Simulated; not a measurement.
# MnAu: the cost of one run

Computed with an electronic-structure code (DFT PBE, scalar-relativistic, plane waves, PAW, unless a step's input says otherwise).

7 further runs of the same task are left out: 7 set aside as unsound or not needed.

### Step 1. Starting point

The structure is tetragonal, space group P4/mmm (No. 123). Conventional cell: a = 3.206 Å, b = 3.206 Å, c = 3.236 Å, α = 90.00°, β = 90.00°, γ = 90.00°. Around Mn (site symmetry 4/mmm) lie 8 Au at 2.78 Å. Around Au (site symmetry 4/mmm) lie 8 Mn at 2.78 Å.

Structure file:

```cif
data_structure
_symmetry_space_group_name_H-M 'P4/mmm'
_symmetry_Int_Tables_number 123
_cell_length_a 3.2056
_cell_length_b 3.2056
_cell_length_c 3.2360
_cell_angle_alpha 90.000
_cell_angle_beta 90.000
_cell_angle_gamma 90.000
_cell_volume 33.25
loop_
_atom_site_label
_atom_site_type_symbol
_atom_site_symmetry_multiplicity
_atom_site_Wyckoff_symbol
_atom_site_fract_x
_atom_site_fract_y
_atom_site_fract_z
_atom_site_occupancy
Mn1 Mn 1 d 0.50000 0.50000 0.50000 1
Au1 Au 1 a 0.00000 0.00000 0.00000 1
```

It goes back to an entry of the Materials Project, which need not be the stable form.

This cell was relaxed beforehand with the same method: volume 16.63 Å³/atom, gap on the mesh none (metal), site moments up to 3.9 μB.

### Step 2. The scan

The energy is mapped over volume and a fixed ferromagnetic moment.

The axes are (1) volume per atom: 5 values from 14.63 to 18.62 Å³; (2) total spin moment of the cell, held fixed: 7 values from 0.00 to 3.50 μB.

Nothing else is relaxed (shape and fractional coordinates fixed). Points are written as (first, second).

### Step 3. Point (14.63 Å³, 2.92 μB)

input.yaml reads:

```yaml
crystal:
  lattice:
    - [3.0718720324, 0.0, 0.0]
    - [0.0, 3.0718720324, 0.0]
    - [0.0, 0.0, 3.1009714376]
  atoms:
    - { symbol: Mn, position: [0.5, 0.5, 0.5], spin: 2.917 }
    - { symbol: Au, position: [0.0, 0.0, 0.0] }
basis:
  ecutwfc: 520.0
kpoints:
  mp_grid: { grid: [16, 16, 16] }
hamiltonian:
  xc: pbe
scf:
  occupations: { method: gaussian, width: 0.15 }
  lower_state_search: "off"
output:
  forces: true
  stress: true
  eigenvalues: true
  populations: true
magnetization:
  spin_polarized: true
  initial_magnetization: 2.9167
  spin_locking: { lock_magnetization: hard }
```

On the command line:

```bash
> dft run input.yaml --threads 2 --pin off --max-ram 4096MiB --backend cpu --events-out ev --progress --plain --runs-dir out
```

**Question.** How long does this run take on 2 threads of Intel Xeon Platinum 8375C at 2.90GHz (Ice Lake), shared host, and how much memory does it need?

About 21 s, with a peak of 0.8 GiB.
